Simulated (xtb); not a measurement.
# GFN1-xTB run of C2H7AlClO− (SMILES CC[O][AlH2-][Cl])

Aim: the vertical ionisation energy of C2H7AlClO− at GFN1-xTB, from 2 runs. 

The results are computed with xtb 6.7.1.

2 further runs of the same task are left out: 2 set aside as unsound or not needed.

**1. The molecule**

C2H7AlClO−: 12 atoms, total charge -1, spin state singlet. As SMILES, `CC[O][AlH2-][Cl]`. Geometry: a GFN2-xTB relaxation, a rough one for these elements and not checked as a minimum. This is one conformer, not always the lowest.

Bond lengths: C1–C2 1.531 Å, C2–O3 1.368 Å, O3–Al4 1.689 Å, Al4–Cl5 2.115 Å, C1–H6 1.087 Å, C1–H7 1.087 Å, C1–H8 1.090 Å, C2–H9 1.105 Å, C2–H10 1.105 Å, Al4–H11 1.591 Å, Al4–H12 1.589 Å. Some angles: C1–C2–O3 111.9°, C2–O3–Al4 174.3°, O3–Al4–Cl5 110.8°, C1–C2–H9 108.7°, C1–C2–H10 108.7°, O3–C2–H9 109.9°, O3–C2–H10 110.2°, C2–C1–H6 109.3°, C2–C1–H7 109.4°, C2–C1–H8 110.7°.

**2. Energy and forces at GFN1-xTB**

Contents of coord:

```
$coord
     -2.383681636342      1.790647783912      1.671802907934  c
      0.417648370804      1.851421376080      0.951836151713  c
      1.114447084737     -0.242281786438     -0.395916520370  o
      1.728948225943     -2.976677694249     -1.924799441499  al
      2.367562272499     -2.313157057371     -5.814214853942  cl
     -3.520484181133      1.669969873593     -0.034922138783  h
     -2.757393874748      0.123550294028      2.813783302307  h
     -2.901504389012      3.481291261308      2.729066880140  h
      1.556019388278      1.983947869200      2.697565145642  h
      0.784954437647      3.580180629410     -0.161703864484  h
     -0.660213616161     -4.792628910970     -1.728192335493  h
      4.253716814749     -4.156263638502     -0.804267438641  h
$end
```

Started as:

```
$ xtb coord --grad -c -1 --json --gfn1 | tee out.txt
```

Log:

```text
* xtb version 6.7.1
[...]
[WARNING] Please study the warnings concerning your input carefully
-1- prog_main_parseArguments: The use of '--gfn1' is discouraged, please use '--gfn 1' next time
########################################################################
[...]
          :  # basis functions                  46          :
[...]
          :  # electrons                        32          :
[...]
          :  Hamiltonian                  GFN1-xTB          :
[...]
          :  net charge                         -1          :
          :  unpaired electrons                  0          :
[...]
   *** convergence criteria satisfied after 10 iterations ***
[...]
         ::                     SUMMARY                     ::
         :::::::::::::::::::::::::::::::::::::::::::::::::::::
         :: total energy             -18.637131144921 Eh    ::
         :: gradient norm              0.050625929130 Eh/a0 ::
         :: HOMO-LUMO gap              6.191329074292 eV    ::
         ::.................................................::
         :: SCC energy               -18.762272769270 Eh    ::
         :: -> electrostatic           0.147721808322 Eh    ::
         :: repulsion energy           0.128923075889 Eh    ::
         :: dispersion energy         -0.003781451540 Eh    ::
         :: halogen bond corr.         0.000000000000 Eh    ::
         :: add. restraining           0.000000000000 Eh    ::
         :: total charge              -1.000000000000 e     ::
         :::::::::::::::::::::::::::::::::::::::::::::::::::::
[...]
        16        2.0000           -0.2221557              -6.0452 (HOMO)
        17                          0.0053714               0.1462 (LUMO)
[...]
     #   Z sym  total        # sym  WBO       # sym  WBO       # sym  WBO
 ---------------------------------------------------------------------------
     1   6 c    3.993 --     2 c    0.995     8 h    0.991     7 h    0.985
                             6 h    0.985
     2   6 c    3.962 --     3 o    1.004     1 c    0.995     9 h    0.973
                            10 h    0.973
     3   8 o    2.093 --     2 c    1.004     4 al   0.960
     4  13 al   3.683 --     3 o    0.960     5 cl   0.953    12 h    0.877
                            11 h    0.876
     5  17 cl   1.012 --     4 al   0.953
     6   1 h    1.011 --     1 c    0.985
     7   1 h    1.011 --     1 c    0.985
     8   1 h    1.009 --     1 c    0.991
     9   1 h    1.017 --     2 c    0.973
    10   1 h    1.018 --     2 c    0.973
[...]
          | TOTAL ENERGY              -18.637131144921 Eh   |
          | GRADIENT NORM               0.050625929130 Eh/α |
          | HOMO-LUMO GAP               6.191329074292 eV   |
           -------------------------------------------------
[...]
```

Standard error:

```text
normal termination of xtb
```

It took 0.043 s on 1 thread of Intel Xeon Platinum 8488C (Sapphire Rapids), shared host.

**3. Doublet neutral C2H7AlClO at the same level**

coord is that of step 2.

Started as:

```
$ xtb coord --gfn 1 --chrg 0 -u 1 --grad | tee run.log
```

Log:

```text
* xtb version 6.7.1
[...]
          :  # basis functions                  46          :
[...]
          :  # electrons                        31          :
[...]
          :  Hamiltonian                  GFN1-xTB          :
[...]
          :  net charge                          0          :
          :  unpaired electrons                  1          :
[...]
   *** convergence criteria satisfied after 14 iterations ***
[...]
         ::                     SUMMARY                     ::
         :::::::::::::::::::::::::::::::::::::::::::::::::::::
         :: total energy             -18.306622710467 Eh    ::
         :: gradient norm              0.035091559019 Eh/a0 ::
         :: HOMO-LUMO gap              8.029279762395 eV    ::
         ::.................................................::
         :: SCC energy               -18.431764334817 Eh    ::
         :: -> electrostatic           0.041630558109 Eh    ::
         :: repulsion energy           0.128923075889 Eh    ::
         :: dispersion energy         -0.003781451540 Eh    ::
         :: halogen bond corr.         0.000000000000 Eh    ::
         :: add. restraining           0.000000000000 Eh    ::
         :: total charge               0.000000000135 e     ::
         :::::::::::::::::::::::::::::::::::::::::::::::::::::
[...]
        16        1.0104           -0.4338550             -11.8058 (HOMO)
        17                         -0.1387844              -3.7765 (LUMO)
[...]
     #   Z sym  total        # sym  WBO       # sym  WBO       # sym  WBO
 ---------------------------------------------------------------------------
     1   6 c    3.993 --     8 h    0.986     7 h    0.980     6 h    0.979
                             2 c    0.962
     2   6 c    3.927 --     3 o    0.987    10 h    0.969     1 c    0.962
                             9 h    0.945
     3   8 o    2.224 --     4 al   0.999     2 c    0.987
     4  13 al   3.621 --     5 cl   1.135     3 o    0.999    11 h    0.708
                            12 h    0.707
     5  17 cl   1.357 --     4 al   1.135
     6   1 h    1.002 --     1 c    0.979
     7   1 h    1.003 --     1 c    0.980
     8   1 h    1.002 --     1 c    0.986
     9   1 h    1.009 --     2 c    0.945
    10   1 h    1.009 --     2 c    0.969
[...]
          | TOTAL ENERGY              -18.306622710467 Eh   |
          | GRADIENT NORM               0.035091559019 Eh/α |
          | HOMO-LUMO GAP               8.029279762395 eV   |
           -------------------------------------------------
[...]
```

Standard error:

```text
normal termination of xtb
```

It took 0.042 s on 1 thread of Intel Xeon Platinum 8488C (Sapphire Rapids), shared host.

**4. Outcome**

Level: GFN1-xTB.

| quantity | value |
| --- | --- |
| singlet C2H7AlClO−: total energy | -18.63713 Eh |
| singlet C2H7AlClO−: HOMO energy | -6.05 eV |
| singlet C2H7AlClO−: LUMO energy | 0.15 eV |
| singlet C2H7AlClO−: HOMO–LUMO gap | 6.19 eV |
| singlet C2H7AlClO−: dispersion energy | -9.93 kJ/mol |
| singlet C2H7AlClO−: largest force on an atom | 2.095 eV/Å |
| doublet neutral C2H7AlClO: total energy | -18.30662 Eh |
| doublet neutral C2H7AlClO: dipole moment | 3.92 D |
| doublet neutral C2H7AlClO: HOMO energy (partly filled) | -11.81 eV |
| doublet neutral C2H7AlClO: LUMO energy | -3.78 eV |
| doublet neutral C2H7AlClO: dispersion energy | -9.93 kJ/mol |
| doublet neutral C2H7AlClO: largest force on an atom | 1.039 eV/Å |
| vertical detachment energy (to the doublet neutral) | 8.994 eV |

What this shows: Removing an electron at fixed nuclei costs 8.99 eV (868 kJ/mol). The largest force (singlet C2H7AlClO−) is 2.10 eV/Å: the shape isn't a stationary point for this species at this level. xTB total energies overstate such differences by several eV unless an empirical shift is taken off; none is applied here. Mulliken charges (doublet neutral C2H7AlClO) run from -0.48 on O3 to +0.39 on Al4.
